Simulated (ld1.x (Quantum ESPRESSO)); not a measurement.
# A TM potential for Nb, from input to tests

Do these settings give a usable potential? It is generated, then checked for transferability, scattering, ghosts and hardness.

The numbers are computed with ld1.x (Quantum ESPRESSO) 7.5 (PBE, scalar-relativistic, spin-unpolarised reference atom).

**1. Settings**

The settings as typed:

```json
{"element": "niobium (Nb, Z = 41)", "type": "norm-conserving Troullier–Martins (Kleinman–Bylander form)", "frozen core": "[Kr]", "valence charge": "5", "reference configuration": "4d3 5s0 5p0 (charge +2)", "partial waves": "5s (bound, empty): rc 2.10 bohr; 5p (bound, empty): rc 3.05 bohr; 4d (bound): rc 1.95 bohr", "local potential": "the d channel", "core correction": "Bessel-smoothed model core, default radius (core density twice the valence density)"}
```

The outer shells as boxes (Hund's rule for the drawing; the calculation is spin-unpolarised):

```
[Kr] core
4d [↑ ][↑ ][↑ ][  ][  ]
5s [  ]
5p [  ][  ][  ]
```

**2. Generation**

Nb.in

```
 &input
   title='Nb', zed=41., rel=1, dft='PBE', iswitch=3,
   config='[Kr] 4d3 5s0 5p0',
   nld=3, rlderiv=3.30, eminld=-3.0, emaxld=5.0, deld=0.02
 /
 &inputp
   pseudotype=2, tm=.true., lloc=2,
   nlcc=.true., new_core_ps=.true.,
   file_pseudopw='Nb.UPF', file_wfcaegen='ae.wfc', file_wfcncgen='nc.wfc', file_beta='beta', file_chi='chi'
 /
3
5S  1  0   0.00   0.00  2.10  2.10  0.0
5P  2  1   0.00   0.00  3.05  3.05  0.0
4D  3  2   3.00   0.00  1.95  1.95  0.0
 &test
   configts(1)='4d3 5s0 5p0'
 /
```

Command:

```
$ ld1.x < Nb.in > Nb.out
```

Output in Nb.out (without the banner and most projector matrices):

```text
     Program LD1 v.7.5
     --------------------------- All-electron run ----------------------------

     Nb
     scalar relativistic calculation

     atomic number is 41.00
     dft =PBE   lsd =0 sic =0 latt =0  beta=0.20 tr2=1.0E-14
     Exchange-correlation= PBE
                           (   1   4   3   4   0   0   0)
     mesh =1227 r(mesh) = 100.62774 a.u. xmin = -7.00 dx = 0.01250
     1 Ry =  13.60569312 eV, c = 137.03599908

     n l     nl                  e(Ry)          e(Ha)          e(eV)
     1 0     1S 1( 2.00)     -1383.7084      -691.8542    -18826.3118
     2 0     2S 1( 2.00)      -194.6677       -97.3338     -2648.5887
     2 1     2P 1( 6.00)      -173.9578       -86.9789     -2366.8161
     3 0     3S 1( 2.00)       -33.5640       -16.7820      -456.6618
     3 1     3P 1( 6.00)       -26.7939       -13.3970      -364.5499
     4 0     4S 1( 2.00)        -5.5780        -2.7890       -75.8931
     4 1     4P 1( 6.00)        -3.8126        -1.9063       -51.8731
     3 2     3D 1(10.00)       -15.7289        -7.8645      -214.0029
     4 2     4D 1( 3.00)        -1.4038        -0.7019       -19.0996
     5 0     5S 1( 0.00)        -1.2436        -0.6218       -16.9204
     5 1     5P 1( 0.00)        -0.8981        -0.4491       -12.2199

     final scf error:  3.6E-15 reached in  26 iterations

     Etot =   -7637.709395 Ry,   -3818.854697 Ha, -103916.330191 eV

     Ekin =    7864.152415 Ry,    3932.076207 Ha,  106997.244425 eV
     Encl =  -18350.866649 Ry,   -9175.433324 Ha, -249676.260162 eV
     Eh   =    3085.436603 Ry,    1542.718302 Ha,   41979.503573 eV
     Exc  =    -236.431764 Ry,    -118.215882 Ha,   -3216.818027 eV

     normalization and overlap integrals

     s(1S/1S) =  1.000000  <r> =   0.0361  <r2> =    0.0018  r(max) =   0.0235
     s(2S/2S) =  1.000000  <r> =   0.1580  <r2> =    0.0294  r(max) =   0.1335
     s(2P/2P) =  1.000000  <r> =   0.1377  <r2> =    0.0232  r(max) =   0.1066
     s(3S/3S) =  1.000000  <r> =   0.4432  <r2> =    0.2251  r(max) =   0.3961
     s(3P/3P) =  1.000000  <r> =   0.4458  <r2> =    0.2314  r(max) =   0.3912
     s(4S/4S) =  1.000000  <r> =   1.1550  <r2> =    1.5118  r(max) =   1.0371
     s(4P/4P) =  1.000000  <r> =   1.2908  <r2> =    1.9080  r(max) =   1.1179
     s(3D/3D) =  1.000000  <r> =   0.4330  <r2> =    0.2261  r(max) =   0.3325
     s(4D/4D) =  1.000000  <r> =   1.8538  <r2> =    4.0986  r(max) =   1.4354
     s(5S/5S) =  1.000000  <r> =   3.0559  <r2> =   10.4811  r(max) =   2.7154
     s(5P/5P) =  1.000000  <r> =   3.6585  <r2> =   15.0321  r(max) =   3.2754

     ------------------------ End of All-electron run ------------------------

     --------------------- Generating NC pseudopotential ---------------------

      Generating local pot.: lloc=2, matching radius rcloc =   1.9500

      Computing core charge for nlcc:

       r > 1.71 : true rho core
      Core charge pseudized with two Bessel functions
      Integrated core pseudo-charge :  11.26

      Wfc   5S  rcut= 2.088  Using Troullier-Martins method

      Wfc   5P  rcut= 3.039  Using Troullier-Martins method

     ------------------- End of pseudopotential generation -------------------

     [... the all-electron block is printed once more ...]


     Computing logarithmic derivative in   3.29596
     Computing logarithmic derivative in   3.29596
     Computing the partial wave expansion
     R is outside the sphere for l=    0 j= 0.00
     R is outside the sphere for l=    1 j= 0.00
       no projector for channel:   2

     ---------------------- Testing the pseudopotential ----------------------

     Nb
     scalar relativistic calculation

     atomic number is 41.00   valence charge is  5.00
     dft =PBE   lsd =0 sic =0 latt =0  beta=0.20 tr2=1.0E-14
     mesh =1227 r(mesh) = 100.62774 xmin = -7.00 dx = 0.01250

     n l     nl             e AE (Ry)        e PS (Ry)    De AE-PS (Ry)
     3 2     4D   1( 3.00)       -1.40379       -1.40379        0.00000
     1 0     5S   1( 0.00)       -1.24362       -1.24362       -0.00000
     2 1     5P   1( 0.00)       -0.89815       -0.89815       -0.00000

     eps = 1.7E-15  iter = 11

     Etot =   -7637.709395 Ry,   -3818.854697 Ha, -103916.330191 eV
     Etotps =   -24.346417 Ry,     -12.173208 Ha,    -331.249877 eV

     Ekin =      10.995154 Ry,       5.497577 Ha,     149.596689 eV
     Encl =     -20.461986 Ry,     -10.230993 Ha,    -278.399503 eV
     Ehrt =       4.387043 Ry,       2.193521 Ha,      59.688755 eV
     Ecxc =     -19.266627 Ry,      -9.633314 Ha,    -262.135818 eV
     (Ecc =     -15.919003 Ry,      -7.959501 Ha,    -216.589066 eV)

     ---------------------- End of pseudopotential test ----------------------
```

Run time: 1.5 s. Hardware: 1 thread of Neoverse-V1, shared host. This counts the later configuration tests of the new file too.

All-electron and pseudo partial waves u(r) = r·R(r), from the program's wave files:

```csv
r (bohr),4d AE,4d PS,5s AE,5s PS
0.152,-0.2337,0.0059,-0.0776,0.0849
0.305,-0.3487,0.0444,0.2057,0.1564
0.458,-0.1663,0.1339,0.0915,0.2031
0.610,0.1050,0.2688,-0.1468,0.2215
0.762,0.3533,0.4251,-0.3032,0.2175
0.915,0.5438,0.5718,-0.3381,0.2026
1.068,0.6707,0.6830,-0.2757,0.1893
1.220,0.7423,0.7493,-0.1558,0.1869
1.372,0.7719,0.7757,-0.0112,0.2021
1.525,0.7715,0.7728,0.1364,0.2409
1.678,0.7503,0.7505,0.2722,0.3068
1.830,0.7160,0.7160,0.3883,0.3937
1.982,0.6738,0.6738,0.4828,0.4829
2.135,0.6271,0.6271,0.5561,0.5561
2.288,0.5786,0.5786,0.6087,0.6087
2.440,0.5305,0.5305,0.6427,0.6427
2.592,0.4837,0.4837,0.6610,0.6610
2.745,0.4386,0.4386,0.6660,0.6660
2.898,0.3960,0.3960,0.6599,0.6599
3.050,0.3565,0.3565,0.6451,0.6451
3.202,0.3199,0.3199,0.6235,0.6235
3.355,0.2860,0.2860,0.5967,0.5967
3.508,0.2550,0.2550,0.5662,0.5662
3.660,0.2270,0.2270,0.5336,0.5336
3.812,0.2015,0.2015,0.4995,0.4995
3.965,0.1784,0.1784,0.4647,0.4647
```

**3. Configuration tests**

Nb.test.in

```
 &input
   title='Nb', zed=41., rel=1, dft='PBE', iswitch=2,
   config='[Kr] 4d3 5s0 5p0'
 /
 &test
   file_pseudo='Nb.UPF', nconf=8,
   configts(1)='4d3 5s0 5p0',
   configts(2)='4d4 5s1 5p0',
   configts(3)='4d4 5s0 5p0',
   configts(4)='4d2 5s0 5p0',
   configts(5)='4d4 5s0.5 5p0',
   configts(6)='4d3 5s1 5p1',
   configts(7)='4d3 5s1 5p0',
   configts(8)='4d5 5s0 5p0'
 /
```

Command:

```
$ ld1.x < Nb.test.in > Nb.test.out
```

Nb.test.out, the pseudopotential blocks, each with the warnings that came before it:

```text
     ---------------------- Testing the pseudopotential ----------------------

     Nb
     scalar relativistic calculation

     atomic number is 41.00   valence charge is  5.00
     dft =PBE   lsd =0 sic =0 latt =0  beta=0.20 tr2=1.0E-14
     mesh =1227 r(mesh) = 100.62774 xmin = -7.00 dx = 0.01250

     n l     nl             e AE (Ry)        e PS (Ry)    De AE-PS (Ry)
     3 2     4D   1( 3.00)       -1.40379       -1.40379        0.00000
     1 0     5S   1( 0.00)       -1.24362       -1.24362       -0.00000
     2 1     5P   1( 0.00)       -0.89815       -0.89815       -0.00000

     eps = 8.5E-16  iter = 11

     Etot =   -7637.709395 Ry,   -3818.854697 Ha, -103916.330190 eV
     Etotps =   -24.346417 Ry,     -12.173209 Ha,    -331.249878 eV

     Ekin =      10.995154 Ry,       5.497577 Ha,     149.596688 eV
     Encl =     -20.461986 Ry,     -10.230993 Ha,    -278.399504 eV
     Ehrt =       4.387043 Ry,       2.193521 Ha,      59.688755 eV
     Ecxc =     -19.266627 Ry,      -9.633314 Ha,    -262.135818 eV
     (Ecc =     -15.919003 Ry,      -7.959501 Ha,    -216.589066 eV)

     ---------------------- End of pseudopotential test ----------------------

     ---------------------- Testing the pseudopotential ----------------------

     Nb
     [...]
     n l     nl             e AE (Ry)        e PS (Ry)    De AE-PS (Ry)
     3 2     4D   1( 4.00)       -0.22345       -0.21895       -0.00450
     1 0     5S   1( 1.00)       -0.29265       -0.29402        0.00137
     2 1     5P   1( 0.00)       -0.08164       -0.08340        0.00175

     eps = 4.9E-15  iter =  9

     Etot =   -7639.229153 Ry,   -3819.614576 Ha, -103937.007546 eV
     Etotps =   -25.861035 Ry,     -12.930518 Ha,    -351.857310 eV
     dEtot_ae =      -1.519758 Ry
     dEtot_ps =      -1.514618 Ry,   Delta E=      -0.005139 Ry

     [...]
     ---------------------- End of pseudopotential test ----------------------

     ---------------------- Testing the pseudopotential ----------------------

     Nb
     [...]
     n l     nl             e AE (Ry)        e PS (Ry)    De AE-PS (Ry)
     3 2     4D   1( 4.00)       -0.68415       -0.67562       -0.00853  !
     1 0     5S   1( 0.00)       -0.69244       -0.69275        0.00032
     2 1     5P   1( 0.00)       -0.42277       -0.42578        0.00300

     eps = 8.3E-15  iter = 11

     Etot =   -7638.741336 Ry,   -3819.370668 Ha, -103930.370459 eV
     Etotps =   -25.372203 Ry,     -12.686101 Ha,    -345.206404 eV
     dEtot_ae =      -1.031941 Ry
     dEtot_ps =      -1.025786 Ry,   Delta E=      -0.006155 Ry

     [...]
     ---------------------- End of pseudopotential test ----------------------

     Warning: n=2, l=1 expected 0 nodes, found 1
     ---------------------- Testing the pseudopotential ----------------------

     Nb
     [...]
     n l     nl             e AE (Ry)        e PS (Ry)    De AE-PS (Ry)
     3 2     4D   1( 2.00)       -2.24874       -2.28156        0.03282  !
     1 0     5S   1( 0.00)       -1.87832       -1.88682        0.00850  !
     2 1     5P   1( 0.00)       -1.46106       -1.66179        0.20073  !

     eps = 8.9E-17  iter =  7

     Etot =   -7635.892190 Ry,   -3817.946095 Ha, -103891.605858 eV
     Etotps =   -22.514874 Ry,     -11.257437 Ha,    -306.330473 eV
     dEtot_ae =       1.817205 Ry
     dEtot_ps =       1.831543 Ry,   Delta E=      -0.014338 Ry

     [...]
     ---------------------- End of pseudopotential test ----------------------

     ---------------------- Testing the pseudopotential ----------------------

     Nb
     [...]
     n l     nl             e AE (Ry)        e PS (Ry)    De AE-PS (Ry)
     3 2     4D   1( 4.00)       -0.44328       -0.43679       -0.00649  !
     1 0     5S   1( 0.50)       -0.48563       -0.48659        0.00095
     2 1     5P   1( 0.00)       -0.24426       -0.24669        0.00242

     eps = 8.6E-15  iter = 10

     Etot =   -7639.035245 Ry,   -3819.517623 Ha, -103934.369304 eV
     Etotps =   -25.666494 Ry,     -12.833247 Ha,    -349.210438 eV
     dEtot_ae =      -1.325850 Ry
     dEtot_ps =      -1.320077 Ry,   Delta E=      -0.005774 Ry

     [...]
     ---------------------- End of pseudopotential test ----------------------

     ---------------------- Testing the pseudopotential ----------------------

     Nb
     [...]
     n l     nl             e AE (Ry)        e PS (Ry)    De AE-PS (Ry)
     3 2     4D   1( 3.00)       -0.42590       -0.42682        0.00091
     1 0     5S   1( 1.00)       -0.40176       -0.40089       -0.00087
     2 1     5P   1( 1.00)       -0.15257       -0.15203       -0.00054

     eps = 5.1E-16  iter = 14

     Etot =   -7639.024018 Ry,   -3819.512009 Ha, -103934.216552 eV
     Etotps =   -25.660032 Ry,     -12.830016 Ha,    -349.122523 eV
     dEtot_ae =      -1.314623 Ry
     dEtot_ps =      -1.313615 Ry,   Delta E=      -0.001008 Ry

     [...]
     ---------------------- End of pseudopotential test ----------------------

     ---------------------- Testing the pseudopotential ----------------------

     Nb
     [...]
     n l     nl             e AE (Ry)        e PS (Ry)    De AE-PS (Ry)
     3 2     4D   1( 3.00)       -0.83799       -0.83622       -0.00177
     1 0     5S   1( 1.00)       -0.77168       -0.77064       -0.00104
     2 1     5P   1( 0.00)       -0.47853       -0.47825       -0.00028

     eps = 9.0E-15  iter = 13

     Etot =   -7638.713366 Ry,   -3819.356683 Ha, -103929.989915 eV
     Etotps =   -25.349826 Ry,     -12.674913 Ha,    -344.901959 eV
     dEtot_ae =      -1.003971 Ry
     dEtot_ps =      -1.003409 Ry,   Delta E=      -0.000562 Ry

     [...]
     ---------------------- End of pseudopotential test ----------------------

     ---------------------- Testing the pseudopotential ----------------------

     Nb
     [...]
     n l     nl             e AE (Ry)        e PS (Ry)    De AE-PS (Ry)
     3 2     4D   1( 5.00)       -0.14045       -0.13885       -0.00160
     1 0     5S   1( 0.00)       -0.25480       -0.25992        0.00512  !
     2 1     5P   1( 0.00)       -0.06511       -0.06878        0.00367

     eps = 8.4E-15  iter = 11

     Etot =   -7639.135845 Ry,   -3819.567922 Ha, -103935.738028 eV
     Etotps =   -25.761064 Ry,     -12.880532 Ha,    -350.497135 eV
     dEtot_ae =      -1.426450 Ry
     dEtot_ps =      -1.414647 Ry,   Delta E=      -0.011802 Ry

     [...]
     ---------------------- End of pseudopotential test ----------------------
```

The tests as a table, with energies relative to 4d3 5s0 5p0. A star marks tests that logged a warning.

```tsv
valence configuration	charge	ΔE all-electron (eV)	error AE − PS (meV)
4d4 5s1 5p0	0	-20.677	-70
4d4 5s0 5p0	+1	-14.040	-84
4d2 5s0 5p0 *	+3	24.724	-195
4d4 5s0.5 5p0	+0.5	-18.039	-79
4d3 5s1 5p1	0	-17.886	-14
4d3 5s1 5p0	+1	-13.660	-7.6
4d5 5s0 5p0	0	-19.408	-161
```

**4. Does it scatter like the atom?**

Taken from the files of the generation run. The phase is arctan(r·u′/u) with u = r·R, unwrapped, with energies in Ry. A pole is an energy at which the radial function vanishes at the test radius. The pseudo phase is shifted by a multiple of π to meet the all-electron one at the reference energy. Levels narrower than the energy grid can be missing from the poles. The last column is the largest difference on the grid between −1 and +1 Ry.

| channel | radius (bohr) | reference (Ry) | poles AE | poles PS | window around the reference with phases within 0.05 rad (Ry) | largest difference near zero (rad) |
| --- | --- | --- | --- | --- | --- | --- |
| s | 3.30 | -1.24 | -0.15 | -0.17, 3.41 | below 1.2 | 0.021 |
| p | 3.30 | -0.90 | 0.71 | -2.13, 0.66 | -2.0 to 1.7 | 0.011 |
| d | 3.30 | -1.40 | -1.23, 2.39 | -1.23, 2.40 | below 4.8 | 0.009 |

Phases (rad) along the scan:

```csv
E (Ry),s AE,s PS,d AE,d PS
-3.00,1.306,1.307,1.351,1.351
-2.52,1.238,1.239,1.312,1.312
-2.04,1.083,1.084,1.226,1.226
-1.56,0.436,0.436,0.418,0.418
-1.08,-1.101,-1.101,-1.684,-1.684
-0.60,-1.455,-1.456,-1.867,-1.867
-0.12,-1.577,-1.580,-2.123,-2.122
0.36,-1.654,-1.661,-3.089,-3.080
0.84,-1.727,-1.748,-4.241,-4.237
1.32,-1.828,-1.907,-4.523,-4.521
1.80,-2.045,-2.646,-4.634,-4.633
2.28,-2.908,-4.302,-4.700,-4.699
2.76,-4.154,-4.581,-4.751,-4.750
3.24,-4.457,-4.685,-4.801,-4.799
3.72,-4.568,-4.759,-4.864,-4.860
4.20,-4.627,-4.845,-4.971,-4.963
4.68,-4.667,-5.027,-5.273,-5.242
```

**5. Cutoff and ghost test in a Bessel basis**

This step uses the generator's waves and projectors in a separate script. Basis: spherical Bessel functions vanishing at 20 bohr, q² up to the cutoff; potential fixed at the reference.

All-electron valence levels (Ry): 5s -1.2436, 5p -0.8982, 4d -1.4038. The lowest levels of each channel (Ry) by cutoff; the last column sums, over occupied levels, occupation times the distance from the level at 400 Ry. A positive value at high cutoff is not a bound level.

```csv
cutoff (Ry),s #1,s #2,p #1,p #2,d #1,f #1,Σ f·Δε (mRy)
8,-2.1130,-1.0205,-0.8984,-0.4004,-1.0382,-0.3121,1096.7
12,-3.4903,-1.2108,-1.2522,-0.8979,-1.1978,-0.3134,617.9
15,-3.8951,-1.2319,-1.7203,-0.8981,-1.2623,-0.3139,424.6
21,-4.2520,-1.2418,-2.0090,-0.8981,-1.3631,-0.3143,122.1
25,-4.2751,-1.2418,-2.0937,-0.8981,-1.3824,-0.3144,64.3
35,-4.2831,-1.2424,-2.1394,-0.8982,-1.4022,-0.3145,4.7
40,-4.2836,-1.2425,-2.1412,-0.8982,-1.4035,-0.3145,0.8
50,-4.2844,-1.2431,-2.1416,-0.8982,-1.4037,-0.3145,0.2
400,-4.2864,-1.2436,-2.1420,-0.8982,-1.4038,-0.3145,0.0
```

The sum stays within 10 mRy from 35 Ry and within 1 mRy from 40 Ry. The sum leaves out empty levels, which can need more. Ghost test: ghost states, bound below the all-electron valence or empty levels of the same l: s at -58.3 eV, p at -29.1 eV.

**6. What came out**

| quantity | value |
| --- | --- |
| cutoffs for 10 and 1 mRy, occupied levels | 35 Ry and 40 Ry |
| bound ghosts | s at -58.32 eV, p at -29.14 eV |
| largest test error (AE − PS) | -195 meV, for 4d2 5s0 5p0 (this test logged a warning) |
| largest phase difference near zero energy, channels read | 0.021 rad |

What this shows: It has a bound ghost (s, p), a state that the atom doesn't have, and that rules the file out. The worst unpolarised test, 4d2 5s0 5p0, is off by 195 meV on 24.7 eV; by total energies transferability rates as poor. It counts as soft on the atom at that tolerance, with 35 Ry needed at the looser tolerance. Near zero energy the phases of the channels with partial waves agree within 0.021 rad. The pseudo curves have a pole with no partner nearby in the atom's: p at -2.13 Ry. All of this concerns the isolated atom, not yet a solid.
